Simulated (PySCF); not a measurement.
# B2H6OSSi: NMR shifts at several levels of theory, part 2 of 2

PySCF 2.14.0. Atoms count from 0. Earlier steps stand in the parts before.

## 9. NMR shieldings: wB97X-D/pcSseg-2

What the job is given:

```
{"job": {"kind": "nmr", "xc": "wB97X-D", "basis": "pcSseg-2", "pop": false}, "charge": 0, "multiplicity": 1}
B      1.776020     0.802555     0.307834
O      1.111869    -0.163121    -0.336243
B      0.468868    -1.137989    -0.989719
S     -1.321587    -1.390829    -0.868902
Si    -1.884457     0.185333     0.496729
H      2.197058     0.570191     1.417509
H      1.921610     1.870424    -0.241411
H      1.083136    -1.896260    -1.698583
H     -1.203315     0.018348     1.813368
H     -3.358441     0.062976     0.668472
H     -1.547422     1.525248    -0.066101
```

With the program's defaults for keys left out, this is: GIAO wB97X-D/pcSseg-2 NMR shielding, non-relativistic, gas phase.

Log:

```text
coarse grid: 10232 points
cycle   1  E = -816.2689787430  dE =  3.384e-01  |g| = 6.588e-01  |ddm| = 2.309e+00
cycle   2  E = -816.2542236921  dE =  1.476e-02  |g| = 7.871e-01  |ddm| = 6.649e-01
cycle   3  E = -816.3555145879  dE = -1.013e-01  |g| = 7.147e-02  |ddm| = 3.267e-01
cycle   4  E = -816.3566584456  dE = -1.144e-03  |g| = 3.725e-02  |ddm| = 1.078e-01
cycle   5  E = -816.3569808151  dE = -3.224e-04  |g| = 4.793e-03  |ddm| = 3.555e-02
cycle   6  E = -816.3569885092  dE = -7.694e-06  |g| = 1.187e-03  |ddm| = 9.705e-03
final grid: 89528 points
cycle   7  E = -816.3674763117  dE = -1.384e-04  |g| = 5.015e-03  |ddm| = 7.277e-02
cycle   8  E = -816.3674785548  dE = -2.243e-06  |g| = 2.997e-03  |ddm| = 7.969e-03
cycle   9  E = -816.3674798228  dE = -1.268e-06  |g| = 1.024e-03  |ddm| = 2.140e-03
cycle  10  E = -816.3674799935  dE = -1.707e-07  |g| = 3.019e-04  |ddm| = 6.321e-04
cycle  11  E = -816.3674800135  dE = -1.995e-08  |g| = 6.820e-05  |ddm| = 3.169e-04
cycle  12  E = -816.3674800150  dE = -1.468e-09  |g| = 1.562e-05  |ddm| = 1.030e-04
cycle  13  E = -816.3674800151  dE = -1.492e-10  |g| = 5.069e-06  |ddm| = 5.042e-05
converged SCF energy = -816.3674800151

GIAO shielding tensors (ppm)
atom      isotropic    diamagn.    paramagn.     s11        s22        s33       span
  0 B       55.875     196.072    -140.197      5.045     57.551    105.028     99.983
  1 O       27.692     409.451    -381.759   -123.278     68.903    137.452    260.730
  2 B       58.864     195.667    -136.804      8.990     67.452    100.148     91.158
  3 S      660.665    1059.562    -398.898    443.240    720.069    818.685    375.445
  4 Si     401.233     879.635    -478.402    369.100    390.737    443.862     74.763
  5 H       25.930      29.852      -3.923     25.105     25.497     27.186      2.081
  6 H       25.924      29.793      -3.868     25.104     25.523     27.146      2.042
  7 H       25.591      27.220      -1.629     23.089     23.521     30.164      7.074
  8 H       26.887      30.756      -3.869     23.725     24.963     31.974      8.248
  9 H       26.951      28.571      -1.620     23.626     24.895     32.332      8.705
 10 H       26.889      30.761      -3.872     23.730     24.972     31.965      8.235
```

Run time: 42 s. Hardware: 1 thread of Arm Neoverse V2, shared host; peak memory 1.2 GiB.

This run: δ B0 44.1, B2 41.1, O1 299.1, S3 -161, H7 5.76, H5 5.43 ppm (means over like atoms).

## 10. NMR shieldings: LC-wPBE/pcSseg-2

Settings changed since step 9:

```diff
@@ -1,2 +1,2 @@
-{"job": {"kind": "nmr", "xc": "wB97X-D", "basis": "pcSseg-2", "pop": false}, "charge": 0, "multiplicity": 1}
+{"job": {"kind": "nmr", "xc": "LC-wPBE", "basis": "pcSseg-2", "pop": false}, "charge": 0, "multiplicity": 1}
 B      1.776020     0.802555     0.307834
```

With the program's defaults for keys left out, this is: GIAO LC-wPBE/pcSseg-2 NMR shielding, non-relativistic, gas phase.

Log:

```text
coarse grid: 10232 points
cycle   1  E = -816.0091692882  dE =  3.719e-01  |g| = 6.566e-01  |ddm| = 2.319e+00
cycle   2  E = -816.0259035587  dE = -1.673e-02  |g| = 6.950e-01  |ddm| = 6.454e-01
cycle   3  E = -816.1012979557  dE = -7.539e-02  |g| = 7.394e-02  |ddm| = 2.967e-01
cycle   4  E = -816.1027493860  dE = -1.451e-03  |g| = 3.523e-02  |ddm| = 1.169e-01
cycle   5  E = -816.1030465954  dE = -2.972e-04  |g| = 5.940e-03  |ddm| = 3.796e-02
cycle   6  E = -816.1030580678  dE = -1.147e-05  |g| = 1.412e-03  |ddm| = 1.306e-02
cycle   7  E = -816.1030593620  dE = -1.294e-06  |g| = 5.146e-04  |ddm| = 5.005e-03
final grid: 89528 points
cycle   8  E = -816.1173721737  dE = -1.168e-04  |g| = 7.981e-03  |ddm| = 5.639e-02
cycle   9  E = -816.1173755567  dE = -3.383e-06  |g| = 4.241e-03  |ddm| = 5.798e-03
cycle  10  E = -816.1173772521  dE = -1.695e-06  |g| = 4.901e-04  |ddm| = 3.065e-03
cycle  11  E = -816.1173773240  dE = -7.187e-08  |g| = 2.543e-04  |ddm| = 4.185e-04
cycle  12  E = -816.1173773030  dE =  2.097e-08  |g| = 6.577e-05  |ddm| = 2.210e-04
cycle  13  E = -816.1173773043  dE = -1.311e-09  |g| = 1.750e-05  |ddm| = 8.832e-05
cycle  14  E = -816.1173773046  dE = -2.706e-10  |g| = 4.404e-06  |ddm| = 5.208e-05
converged SCF energy = -816.1173773046

GIAO shielding tensors (ppm)
atom      isotropic    diamagn.    paramagn.     s11        s22        s33       span
  0 B       51.277     194.791    -143.514     -5.595     52.081    107.345    112.940
  1 O       30.942     408.261    -377.319   -116.912     71.193    138.546    255.457
  2 B       55.681     194.659    -138.978      1.708     62.803    102.534    100.826
  3 S      676.641    1058.922    -382.281    452.405    737.865    839.652    387.247
  4 Si     406.281     879.204    -472.923    374.937    396.523    447.384     72.447
  5 H       25.798      29.825      -4.027     24.967     25.398     27.029      2.061
  6 H       25.792      29.772      -3.980     24.964     25.428     26.984      2.019
  7 H       25.511      27.498      -1.987     23.027     23.392     30.113      7.087
  8 H       26.952      30.533      -3.580     23.753     25.038     32.065      8.312
  9 H       26.977      28.575      -1.597     23.579     24.898     32.456      8.877
 10 H       26.955      30.537      -3.582     23.758     25.049     32.058      8.300
```

It took 51 s on 1 thread of Arm Neoverse V2, shared host; peak memory 1.1 GiB.

In short: δ B0 47.7, B2 43.3, O1 301.7, S3 -176, H7 5.81, H5 5.52 ppm (means over like atoms).

## 11. Shielding tensors: PBE0/STO-3G

Settings changed since step 10:

```diff
@@ -1,2 +1,2 @@
-{"job": {"kind": "nmr", "xc": "LC-wPBE", "basis": "pcSseg-2", "pop": false}, "charge": 0, "multiplicity": 1}
+{"job": {"kind": "nmr", "xc": "PBE0", "basis": "STO-3G", "pop": true}, "charge": 0, "multiplicity": 1}
 B      1.776020     0.802555     0.307834
```

With the program's defaults for keys left out, this is: GIAO PBE0/STO-3G NMR shielding, non-relativistic, gas phase.

Log:

```text
coarse grid: 10232 points
cycle   1  E = -806.4702739604  dE = -3.338e-02  |g| = 5.050e-01  |ddm| = 3.899e+00
cycle   2  E = -806.3770285352  dE =  9.325e-02  |g| = 8.378e-01  |ddm| = 1.641e+00
cycle   3  E = -806.5608341892  dE = -1.838e-01  |g| = 9.647e-02  |ddm| = 8.856e-01
cycle   4  E = -806.5642638558  dE = -3.430e-03  |g| = 2.515e-02  |ddm| = 1.977e-01
cycle   5  E = -806.5644716526  dE = -2.078e-04  |g| = 5.206e-03  |ddm| = 4.296e-02
cycle   6  E = -806.5644826955  dE = -1.104e-05  |g| = 4.341e-04  |ddm| = 9.592e-03
cycle   7  E = -806.5644827666  dE = -7.115e-08  |g| = 2.058e-04  |ddm| = 1.154e-03
final grid: 89528 points
cycle   8  E = -806.5376988797  dE = -1.753e-06  |g| = 7.574e-03  |ddm| = 1.875e-02
cycle   9  E = -806.5376883203  dE =  1.056e-05  |g| = 9.935e-03  |ddm| = 2.099e-02
cycle  10  E = -806.5377165975  dE = -2.828e-05  |g| = 8.426e-04  |ddm| = 1.140e-02
cycle  11  E = -806.5377168686  dE = -2.710e-07  |g| = 1.118e-04  |ddm| = 1.525e-03
cycle  12  E = -806.5377168728  dE = -4.223e-09  |g| = 2.285e-05  |ddm| = 1.775e-04
cycle  13  E = -806.5377168729  dE = -1.537e-10  |g| = 4.148e-06  |ddm| = 3.227e-05
converged SCF energy = -806.5377168729

GIAO shielding tensors (ppm)
atom      isotropic    diamagn.    paramagn.     s11        s22        s33       span
  0 B       87.682     201.168    -113.486     52.002     77.088    133.956     81.954
  1 O      164.817     387.220    -222.402    -59.973    234.997    319.427    379.400
  2 B       86.794     202.438    -115.644     31.555    103.552    125.276     93.721
  3 S      848.942    1046.037    -197.095    631.915    935.874    979.038    347.123
  4 Si     569.201     870.657    -301.457    534.641    546.512    626.449     91.809
  5 H       27.583      31.958      -4.375     26.834     27.044     28.871      2.037
  6 H       27.575      31.901      -4.326     26.837     27.052     28.836      1.999
  7 H       27.480      30.189      -2.709     25.285     25.613     31.542      6.257
  8 H       30.696      33.170      -2.475     27.036     28.618     36.433      9.397
  9 H       30.559      29.964       0.595     26.529     27.849     37.299     10.770
 10 H       30.705      33.177      -2.471     27.042     28.636     36.438      9.396
```

Run time: 2.7 s. Hardware: 1 thread of Arm Neoverse V2, shared host; peak memory 0.52 GiB.

In short: δ B2 42.0, B0 41.1, O1 176.9, S3 -224, H7 5.12, H5 5.03 ppm (means over like atoms).

## 12. NMR shieldings: PBE0/6-31G

Settings changed since step 11:

```diff
@@ -1,2 +1,2 @@
-{"job": {"kind": "nmr", "xc": "PBE0", "basis": "STO-3G", "pop": true}, "charge": 0, "multiplicity": 1}
+{"job": {"kind": "nmr", "xc": "PBE0", "basis": "6-31G", "pop": true}, "charge": 0, "multiplicity": 1}
 B      1.776020     0.802555     0.307834
```

Method: GIAO PBE0/6-31G NMR shielding, non-relativistic, gas phase.

Log:

```text
coarse grid: 10232 points
cycle   1  E = -815.7551678693  dE =  3.864e-01  |g| = 5.464e-01  |ddm| = 3.015e+00
cycle   2  E = -815.6520356782  dE =  1.031e-01  |g| = 9.229e-01  |ddm| = 1.161e+00
cycle   3  E = -815.8182796523  dE = -1.662e-01  |g| = 8.517e-02  |ddm| = 7.103e-01
cycle   4  E = -815.8202057360  dE = -1.926e-03  |g| = 3.077e-02  |ddm| = 1.698e-01
cycle   5  E = -815.8205348044  dE = -3.291e-04  |g| = 4.571e-03  |ddm| = 5.086e-02
cycle   6  E = -815.8205430679  dE = -8.263e-06  |g| = 7.723e-04  |ddm| = 9.133e-03
final grid: 89528 points
cycle   7  E = -815.7669677482  dE = -5.862e-06  |g| = 6.536e-03  |ddm| = 2.049e-02
cycle   8  E = -815.7669605237  dE =  7.224e-06  |g| = 9.015e-03  |ddm| = 1.496e-02
cycle   9  E = -815.7669788057  dE = -1.828e-05  |g| = 9.791e-04  |ddm| = 8.070e-03
cycle  10  E = -815.7669790596  dE = -2.539e-07  |g| = 1.872e-04  |ddm| = 1.355e-03
cycle  11  E = -815.7669790695  dE = -9.915e-09  |g| = 2.940e-05  |ddm| = 2.608e-04
cycle  12  E = -815.7669790698  dE = -2.401e-10  |g| = 4.869e-06  |ddm| = 5.242e-05
converged SCF energy = -815.7669790698

GIAO shielding tensors (ppm)
atom      isotropic    diamagn.    paramagn.     s11        s22        s33       span
  0 B       72.578     195.723    -123.145     21.080     78.129    118.526     97.446
  1 O       36.726     402.504    -365.777    -97.715     69.325    138.569    236.284
  2 B       77.016     198.823    -121.807     29.020     88.786    113.242     84.222
  3 S      720.939    1058.491    -337.552    499.188    800.499    863.129    363.941
  4 Si     477.160     881.247    -404.087    447.589    461.845    522.045     74.456
  5 H       26.101      29.774      -3.673     25.253     25.561     27.489      2.236
  6 H       26.097      29.735      -3.638     25.264     25.565     27.461      2.198
  7 H       26.163      28.550      -2.386     23.527     24.039     30.924      7.397
  8 H       28.366      29.927      -1.561     24.468     26.531     34.099      9.631
  9 H       28.607      29.067      -0.460     24.965     26.031     34.826      9.861
 10 H       28.369      29.930      -1.561     24.472     26.542     34.093      9.621
```

Wall time 5 s (1 thread of Arm Neoverse V2, shared host); peak memory 0.52 GiB.

Key values: δ B0 40.6, B2 36.1, O1 281.8, S3 -180, H5 6.51, H7 6.45 ppm (means over like atoms).

## 13. Run by run: NMR shifts

Shifts (ppm) of some atoms, chosen among heavy atoms and hydrogens apart, means over like atoms, with basis size and wall time:

```csv
run,H5,H8,B0,B2,O1,S3,Si4,functions,time
PBE0/pcSseg-2,5.55,4.50,45.4,41.0,316.1,-153,-61.0,278,31 s
mPW1PW91/pcSseg-2,5.50,4.47,45.1,41.1,312.5,-153,-60.2,278,31 s
WP04/pcSseg-2,4.82,3.92,43.0,42.8,273.9,-147,-51.6,278,34 s
B97-2/pcSseg-2,5.42,4.42,43.1,39.6,300.9,-152,-58.9,278,33 s
BHandHLYP/pcSseg-2,5.29,4.32,45.7,43.4,289.9,-160,-58.9,278,32 s
CAM-B3LYP/pcSseg-2,5.49,4.42,47.1,43.4,313.8,-150,-62.6,278,43 s
wB97X-D/pcSseg-2,5.43,4.45,44.1,41.1,299.1,-161,-60.5,278,42 s
LC-wPBE/pcSseg-2,5.52,4.36,47.7,43.3,301.7,-176,-59.6,278,51 s
PBE0/STO-3G,5.03,1.95,41.1,42.0,176.9,-224,-51.6,39,2.7 s
PBE0/6-31G,6.51,4.16,40.6,36.1,281.8,-180,-32.4,65,5 s
```

## 14. Outcome

What follows sums up all 2 parts.

```
                                                              quantity                                             value
                                                           point group                                                Cs
                                  rotational constants (main isotopes)                              4.37, 2.27, 1.54 GHz
1H shifts against TMS (PBE0/pcSseg-2, means over atoms taken as alike)                              5.87, 5.55, 4.50 ppm
                           11B shifts against BF3·OEt2 (PBE0/pcSseg-2)                                    45.4, 41.0 ppm
                                17O shifts against H2O (PBE0/pcSseg-2)                                         316.1 ppm
                                33S shifts against CS2 (PBE0/pcSseg-2)                                          -153 ppm
                               29Si shifts against TMS (PBE0/pcSseg-2)                                         -61.0 ppm
                                              range of the shift of O1                                176.9 to 316.1 ppm
                                         property runs in this session  10, of which 0 failed and 1 gave unsound results
```

**Reading.** Single values in the summary come from the first run of each kind that ended normally (PBE0/pcSseg-2), which need not be the best level. Over 5 steps the energy fell by 0.183 eV; of the close pairs, B2–S3 changed most, 1.755 to 1.812 Å. At PBE0/pcSseg-2: The largest span, 367 ppm, is at S3, where the paramagnetic term is -403 ppm. Across the 10 runs the shift of O1 moves most, between 176.9 (PBE0/STO-3G) and 316.1 ppm (PBE0/pcSseg-2). A minimal basis is unusable for shieldings, so that end is no result.
